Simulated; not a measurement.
# ReS: magnetic states, part 2 of 2

The task, for ReS: relax the cell, then find which magnetic order is lowest, then follow the energy without spin against volume.

DFT PBE, scalar-relativistic, plane waves, PAW. Earlier steps stand in the parts before.

## 6. Magnetic start: antiferromagnetic, doubled cell, propagation vector (0, 0, 1/2)

File input.yaml:

```yaml
crystal:
  lattice:
    - [0.0, 2.6184186834, 2.6184186834]
    - [2.6184186834, 0.0, 2.6184186834]
    - [5.2368373667, 5.2368373667, 0.0]
  atoms:
    - { symbol: Re, position: [0.0, 1.0, 1.0], spin: 2.0 }
    - { symbol: S, position: [0.25, 0.25, 0.125] }
    - { symbol: Re, position: [0.0, 1.0, 0.5], spin: -2.0 }
    - { symbol: S, position: [0.25, 0.25, 0.625] }
basis:
  ecutwfc: 420
kpoints:
  mp_grid: { grid: [14, 14, 7] }
hamiltonian:
  xc: pbe
scf:
  occupations: { method: gaussian, width: 0.1 }
output:
  forces: true
  stress: true
  eigenvalues: true
  populations: true
magnetization:
  spin_polarized: true
```

Started as:

```bash
dft run input.yaml --threads 1 --pin off --max-ram 2560MiB --backend cpu --events-out ev --progress --plain --runs-dir out
```

What it wrote, cut to the lines that bear on the results:

```text
Warning: RAYON_NUM_THREADS=1 ignored (pool sized by the plan → 1); use --threads N
[...]
Pseudopotentials: kind: paw
Pseudopotential: Re, paw, valence charge 15, recommended cutoff 420 eV (normal), Re.paw
Pseudopotential: S, paw, valence charge 6, recommended cutoff 420 eV (normal), S.paw
Functional definition: PBE
[...]
Crystal: 4 atoms, lattice volume = 71.809 Å³
Basis set: ecut = 420 eV, 1425 PW (Γ), exchange–correlation on 50×50×100 points (8 copies of the dense FFT grid, shifted against one another)
[...]
WARN: the starting moments were not kept: the SCF closed with an absolute magnetisation of 8.0e-6 μB, where they sum to 4 μB in size (2 sites). That is at most 0.1 of that sum. Measured as dr2_m measures the in/out step, that magnetisation stands 8.1e-12 eV from none, at or under the [...]
  atom   2  S     -0.00000000    -0.00000000     0.00000000
  atom   3  Re    -0.00000003    -0.00000003     0.00000003
  atom   4  S     -0.00000000    -0.00000000     0.00000000
[...]
--- Stress (GPa, compression-positive) ---
        0.010038       0.000000      -0.000000
        0.000000       0.010038      -0.000000
       -0.000000      -0.000000       0.010038
  P = ⅓ Tr σ = 0.0100 GPa (0.100 kbar)
--- Band table (eV; the first three rows and the last of 288) ---
[...]
--- Löwdin populations: 4 sites ---
  site symbol       q [e]    m [muB]
     0     Re     14.8904     0.0000
     1      S      5.7909    -0.0000
     2     Re     14.8904    -0.0000
     3      S      5.7909     0.0000
  spilling = 0.015175 (of n_electrons = 42.000000)
```

Wall time 2.7 min (1 thread of Arm Neoverse V1, shared host); peak memory 0.83 GiB.

This run gives -5884.7297 eV/atom at zero smearing, pressure 0.01 GPa and no gap on the mesh. The moments have vanished. The log warns that the starting moments were lost.

## 7. The magnetic starts in order of energy

All runs keep the base geometry. A propagation vector, in units of the reciprocal vectors, doubles the cell. Energies are extrapolated to zero smearing. The moments by site are integrated in spheres around the atoms, sized by the neighbour distance.

| start | ends | energy above the lowest (meV/atom) | site moments (μB) | gap on the mesh (eV) | pressure (GPa) | CPU time |
| --- | --- | --- | --- | --- | --- | --- |
| no spin | non-magnetic (imposed) | 0.00 | none | metal | 0.0 | 20 s |
| large parallel starting moments | non-magnetic | 0.00 | none over 0.05 | metal | 0.0 | 25 s |
| antiferromagnetic, doubled cell, propagation vector (0, 0, 1/2) | non-magnetic | 0.00 | none over 0.05 | metal | 0.0 | 2.7 min |

## 8. V/V0 = 1.06, start: no spin polarisation

File input.yaml:

```yaml
crystal:
  lattice:
    - [0.0, 2.669773264, 2.669773264]
    - [2.669773264, 0.0, 2.669773264]
    - [2.669773264, 2.669773264, 0.0]
  atoms:
    - { symbol: Re, position: [0.0, 0.0, 0.0] }
    - { symbol: S, position: [0.25, 0.25, 0.25] }
basis:
  ecutwfc: 420
kpoints:
  mp_grid: { grid: [14, 14, 14] }
hamiltonian:
  xc: pbe
scf:
  occupations: { method: gaussian, width: 0.1 }
output:
  forces: true
  stress: true
  eigenvalues: true
  write_density: true
  write_potential: true
  elf: true
  volumetric_format: npy
```

Started as:

```bash
dft run input.yaml --threads 1 --pin off --max-ram 2560MiB --backend cpu --events-out ev --progress --plain --runs-dir out
```

What it wrote, cut to the lines that bear on the results:

```text
Warning: RAYON_NUM_THREADS=1 ignored (pool sized by the plan → 1); use --threads N
[...]
Pseudopotentials: kind: paw
Pseudopotential: Re, paw, valence charge 15, recommended cutoff 420 eV (normal), Re.paw
Pseudopotential: S, paw, valence charge 6, recommended cutoff 420 eV (normal), S.paw
Functional definition: PBE
[...]
Crystal: 2 atoms, lattice volume = 38.059 Å³
[...]
  atom   2  S     -0.00000000     0.00000000     0.00000000
[...]
--- Stress (GPa, compression-positive) ---
       -9.000779       0.000000       0.000000
        0.000000      -9.000779      -0.000000
        0.000000      -0.000000      -9.000779
  P = ⅓ Tr σ = -9.0008 GPa (-90.008 kbar)
--- Band table (eV; the first three rows and the last of 104) ---
  k-point 0: bands = ["-66.9564", "-28.9237", "-28.9237", "-28.9237", "-2.8102", "6.7134", "6.7134", "6.7134", "11.6227", "11.6227", "13.6699", "17.1220", "17.1220", "17.1220", "20.4196"]
[...]
```

Wall time 8.4 s (1 thread of Arm Neoverse V1, shared host); peak memory 0.35 GiB.

The maps below are laid out on this run's own conventional cell (a, b, c = 5.340, 5.340, 5.340 Å).

Density in a lattice plane of the grid's cell (edges 5.34 and 5.34 Å, at 0.000 of the third edge), which holds Re.

Ten even steps from '0' (0.03 e/Å³) to '9' (6.83 e/Å³):
```
997310000000000000001379
764200000000000000000246
221000000000000000000012
000000000000000000000000
000000000000000000000000
000000000000000000000000
000000000012221000000000
000000000246764200000000
000000001379997310000000
000000002589998520000000
000000001379997310000000
000000000246764200000000
000000000012221000000000
000000000000000000000000
000000000000000000000000
000000000000000000000000
221000000000000000000012
764200000000000000000246
997310000000000000001379
998520000000000000002589
```
Columns run along the first of these edges and rows up along the second, over one cell in 24 and 20 even steps from the bottom left corner. Atoms in the plane (fractional): Re at (0.00, 0.00), Re at (0.50, 0.50).

ELF in the same plane.

Values, 12 rows by 12 columns:
```
0.73 0.66 0.34 0.28 0.16 0.05 0.03 0.05 0.16 0.28 0.34 0.66
0.57 0.34 0.26 0.34 0.26 0.16 0.14 0.16 0.25 0.34 0.26 0.34
0.32 0.28 0.34 0.41 0.34 0.28 0.32 0.28 0.34 0.41 0.34 0.28
0.14 0.16 0.25 0.34 0.26 0.34 0.57 0.34 0.26 0.34 0.25 0.16
0.03 0.05 0.16 0.28 0.34 0.66 0.73 0.66 0.34 0.28 0.16 0.05
0.01 0.03 0.14 0.32 0.57 0.73 0.23 0.73 0.57 0.32 0.14 0.03
0.03 0.05 0.16 0.28 0.34 0.66 0.73 0.66 0.34 0.28 0.16 0.05
0.14 0.16 0.25 0.34 0.26 0.34 0.57 0.34 0.26 0.34 0.26 0.16
0.32 0.28 0.34 0.41 0.34 0.28 0.32 0.28 0.34 0.41 0.34 0.28
0.57 0.34 0.26 0.34 0.25 0.16 0.14 0.16 0.25 0.34 0.26 0.34
0.73 0.66 0.34 0.28 0.16 0.05 0.03 0.05 0.16 0.28 0.34 0.66
0.23 0.73 0.57 0.32 0.14 0.03 0.01 0.03 0.14 0.32 0.57 0.73
```
Columns run along the first of these edges and rows up along the second, over one cell in 12 and 12 even steps from the bottom left corner. Atoms in the plane (fractional): Re at (0.00, 0.00), Re at (0.50, 0.50).

Both are smooth fields of the valence electrons: close to the nuclei they are not physical.

The highest ELF values outside the cores: 0.87 on the S–Re line, 0.8 Å from S.

Read-out: -5884.6976 eV/atom at zero smearing, pressure -9.00 GPa and no gap on the mesh.

## 9. V/V0 = 1.12, start: no spin polarisation

File input.yaml:

```yaml
crystal:
  lattice:
    - [0.0, 2.7192247139, 2.7192247139]
    - [2.7192247139, 0.0, 2.7192247139]
    - [2.7192247139, 2.7192247139, 0.0]
  atoms:
    - { symbol: Re, position: [0.0, 0.0, 0.0] }
    - { symbol: S, position: [0.25, 0.25, 0.25] }
basis:
  ecutwfc: 420
kpoints:
  mp_grid: { grid: [14, 14, 14] }
hamiltonian:
  xc: pbe
scf:
  occupations: { method: gaussian, width: 0.1 }
output:
  forces: true
  stress: true
  eigenvalues: true
```

Started as:

```bash
dft run input.yaml --threads 1 --pin off --max-ram 2560MiB --backend cpu --events-out ev --progress --plain --runs-dir out
```

What it wrote, cut to the lines that bear on the results:

```text
Warning: RAYON_NUM_THREADS=1 ignored (pool sized by the plan → 1); use --threads N
[...]
Pseudopotentials: kind: paw
Pseudopotential: Re, paw, valence charge 15, recommended cutoff 420 eV (normal), Re.paw
Pseudopotential: S, paw, valence charge 6, recommended cutoff 420 eV (normal), S.paw
Functional definition: PBE
[...]
Crystal: 2 atoms, lattice volume = 40.213 Å³
[...]
  atom   2  S     -0.00000000     0.00000000    -0.00000000
[...]
--- Stress (GPa, compression-positive) ---
      -15.363503       0.000000       0.000000
        0.000000     -15.363503      -0.000000
        0.000000      -0.000000     -15.363503
  P = ⅓ Tr σ = -15.3635 GPa (-153.635 kbar)
--- Band table (eV; the first three rows and the last of 104) ---
  k-point 0: bands = ["-67.9035", "-29.8464", "-29.8464", "-29.8464", "-3.4280", "6.0671", "6.0671", "6.0671", "10.8124", "10.8124", "12.5804", "15.9231", "15.9231", "15.9231", "19.2332"]
[...]
```

It took 6.1 s on 1 thread of Arm Neoverse V1, shared host; peak memory 0.35 GiB.

Result: -5884.6142 eV/atom at zero smearing, pressure -15.36 GPa and no gap on the mesh.

## 10. V/V0 = 1.2, start: no spin polarisation

Changes to input.yaml since step 9:

```diff
@@ -2,5 +2,5 @@
   lattice:
-    - [0.0, 2.7192247139, 2.7192247139]
-    - [2.7192247139, 0.0, 2.7192247139]
-    - [2.7192247139, 2.7192247139, 0.0]
+    - [0.0, 2.7824850516, 2.7824850516]
+    - [2.7824850516, 0.0, 2.7824850516]
+    - [2.7824850516, 2.7824850516, 0.0]
   atoms:
```

Started as:

```bash
dft run input.yaml --threads 1 --pin off --max-ram 2560MiB --backend cpu --events-out ev --progress --plain --runs-dir out
```

What it wrote, cut to the lines that bear on the results:

```text
Warning: RAYON_NUM_THREADS=1 ignored (pool sized by the plan → 1); use --threads N
[...]
Pseudopotentials: kind: paw
Pseudopotential: Re, paw, valence charge 15, recommended cutoff 420 eV (normal), Re.paw
Pseudopotential: S, paw, valence charge 6, recommended cutoff 420 eV (normal), S.paw
Functional definition: PBE
[...]
Crystal: 2 atoms, lattice volume = 43.085 Å³
[...]
  atom   2  S     -0.00000000     0.00000000    -0.00000000
[...]
--- Stress (GPa, compression-positive) ---
      -20.927630       0.000000       0.000000
        0.000000     -20.927630      -0.000000
        0.000000      -0.000000     -20.927630
  P = ⅓ Tr σ = -20.9276 GPa (-209.276 kbar)
--- Band table (eV; the first three rows and the last of 104) ---
  k-point 0: bands = ["-69.0225", "-30.9405", "-30.9405", "-30.9405", "-4.1569", "5.3067", "5.3067", "5.3067", "9.8461", "9.8461", "11.2842", "14.4782", "14.4782", "14.4782", "17.8659"]
[...]
```

Wall time 6.1 s (1 thread of Arm Neoverse V1, shared host); peak memory 0.35 GiB.

Read-out: -5884.4493 eV/atom at zero smearing, pressure -20.93 GPa and no gap on the mesh.

## 11. V/V0 = 1.3, start: no spin polarisation

Changes to input.yaml since step 10:

```diff
@@ -2,5 +2,5 @@
   lattice:
-    - [0.0, 2.7824850516, 2.7824850516]
-    - [2.7824850516, 0.0, 2.7824850516]
-    - [2.7824850516, 2.7824850516, 0.0]
+    - [0.0, 2.8577235159, 2.8577235159]
+    - [2.8577235159, 0.0, 2.8577235159]
+    - [2.8577235159, 2.8577235159, 0.0]
   atoms:
@@ -20 +20,5 @@
   eigenvalues: true
+  write_density: true
+  write_potential: true
+  elf: true
+  volumetric_format: npy
```

Started as:

```bash
dft run input.yaml --threads 1 --pin off --max-ram 2560MiB --backend cpu --events-out ev --progress --plain --runs-dir out
```

What it wrote, cut to the lines that bear on the results:

```text
Warning: RAYON_NUM_THREADS=1 ignored (pool sized by the plan → 1); use --threads N
[...]
Pseudopotentials: kind: paw
Pseudopotential: Re, paw, valence charge 15, recommended cutoff 420 eV (normal), Re.paw
Pseudopotential: S, paw, valence charge 6, recommended cutoff 420 eV (normal), S.paw
Functional definition: PBE
[...]
Crystal: 2 atoms, lattice volume = 46.676 Å³
[...]
  atom   2  S     -0.00000000     0.00000000    -0.00000000
[...]
--- Stress (GPa, compression-positive) ---
      -24.747638       0.000000       0.000000
        0.000000     -24.747638      -0.000000
        0.000000      -0.000000     -24.747638
  P = ⅓ Tr σ = -24.7476 GPa (-247.476 kbar)
--- Band table (eV; the first three rows and the last of 104) ---
  k-point 0: bands = ["-70.2301", "-32.1258", "-32.1258", "-32.1258", "-4.9440", "4.4898", "4.4898", "4.4898", "8.7902", "8.7902", "9.8747", "12.8919", "12.8919", "12.8919", "16.4219"]
[...]
```

It took 9.4 s on 1 thread of Arm Neoverse V1, shared host; peak memory 0.37 GiB.

The maps below are laid out on this run's own conventional cell (a, b, c = 5.715, 5.715, 5.715 Å).

Density in a lattice plane of the grid's cell (edges 5.72 and 5.72 Å, at 0.000 of the third edge), which holds Re.

Ten even steps from '0' (0.02 e/Å³) to '9' (6.76 e/Å³):
```
996310000000000000001369
753100000000000000000135
221000000000000000000012
000000000000000000000000
000000000000000000000000
000000000000000000000000
000000000012221000000000
000000000135753100000000
000000001369996310000000
000000001489998410000000
000000001369996310000000
000000000135753100000000
000000000012221000000000
000000000000000000000000
000000000000000000000000
000000000000000000000000
221000000000000000000012
753100000000000000000135
996310000000000000001369
998410000000000000001489
```
Columns run along the first of these edges and rows up along the second, over one cell in 24 and 20 even steps from the bottom left corner. Atoms in the plane (fractional): Re at (0.00, 0.00), Re at (0.50, 0.50).

ELF in the same plane.

Ten even steps from ' ' (0.01) to '@' (0.79):
```
##%%%%##++==--::..              ..::--==++##%%%%
@@@@##==::----::..              ..::----::==##@@
%%**==::::------::....      ....::------::::==**
++==------====----::::::::::::::----====------==
==--------======--------==--------======--------
::::::::----====------==++==------====----::::::
    ....::------::::==**%%**==::::------::....  
        ..::----::==##@@@@@@##==::----::..      
        ..::--==++##%%%%##%%%%##++==--::..      
        ..::==++**@@@@**::**@@@@**++==::..      
        ..::--==++##%%%%##%%%%##++==--::..      
        ..::----::==##@@@@@@##==::----::..      
    ....::------::::==**%%**==::::------::....  
::::::::----====------==++==------====----::::::
==--------======--------==--------======--------
++==------====----::::::::::::::----====------==
%%**==::::------::....      ....::------::::==**
@@@@##==::----::..              ..::----::==##@@
##%%%%##++==--::..              ..::--==++##%%%%
::**@@@@**++==::..              ..::==++**@@@@**
```
Columns run along the first of these edges and rows up along the second, over one cell in 24 and 20 even steps from the bottom left corner. Atoms in the plane (fractional): Re at (0.00, 0.00), Re at (0.50, 0.50).

Both are smooth fields of the valence electrons: close to the nuclei they are not physical.

The highest ELF values outside the cores: 0.89 on the S–Re line, 0.8 Å from S.

This run gives -5884.1905 eV/atom at zero smearing, pressure -24.75 GPa and no gap on the mesh.

## 12. The sweep of the volume side by side

The cell is scaled evenly at fixed fractional positions; V0 is the volume of the base cell. Start: no spin polarisation.

| V/V0 | energy above the lowest (meV/atom) | pressure (GPa) |
| --- | --- | --- |
| 1.06 | 0.00 | -9.0 |
| 1.12 | 83.3 | -15.4 |
| 1.20 | 248 | -20.9 |
| 1.30 | 507 | -24.7 |

## 13. Results

This closing draws on all 2 parts. Changes of volume or cell count from the first structure of part 1.

```
                                                               quantity                                                                      value
                                            relaxed cell (conventional)  a = 5.237 Å, b = 5.237 Å, c = 5.237 Å, α = 90.00°, β = 90.00°, γ = 90.00°
                                                   space group (0.01 Å)                                                            F-43m (No. 216)
                                                                 volume                                                              17.95 Å³/atom
formation energy (elements from runs with the same settings, not shown)                                                              +0.34 eV/atom
                                                         magnetic state                                  non-magnetic from all starts in the table
                             lowest point, start “no spin polarisation”                                                                V/V0 = 1.06
```

What this shows: Relaxation raised the volume by 12.8 %. All starts in the table end without moments: as far as tried, the cell is non-magnetic at this level. For the start “no spin polarisation” the lowest point lies at V/V0 = 1.06, the smallest volume tried; all points are expanded cells, and the minimum lies below them. The runs treat Re without spin-orbit coupling. 
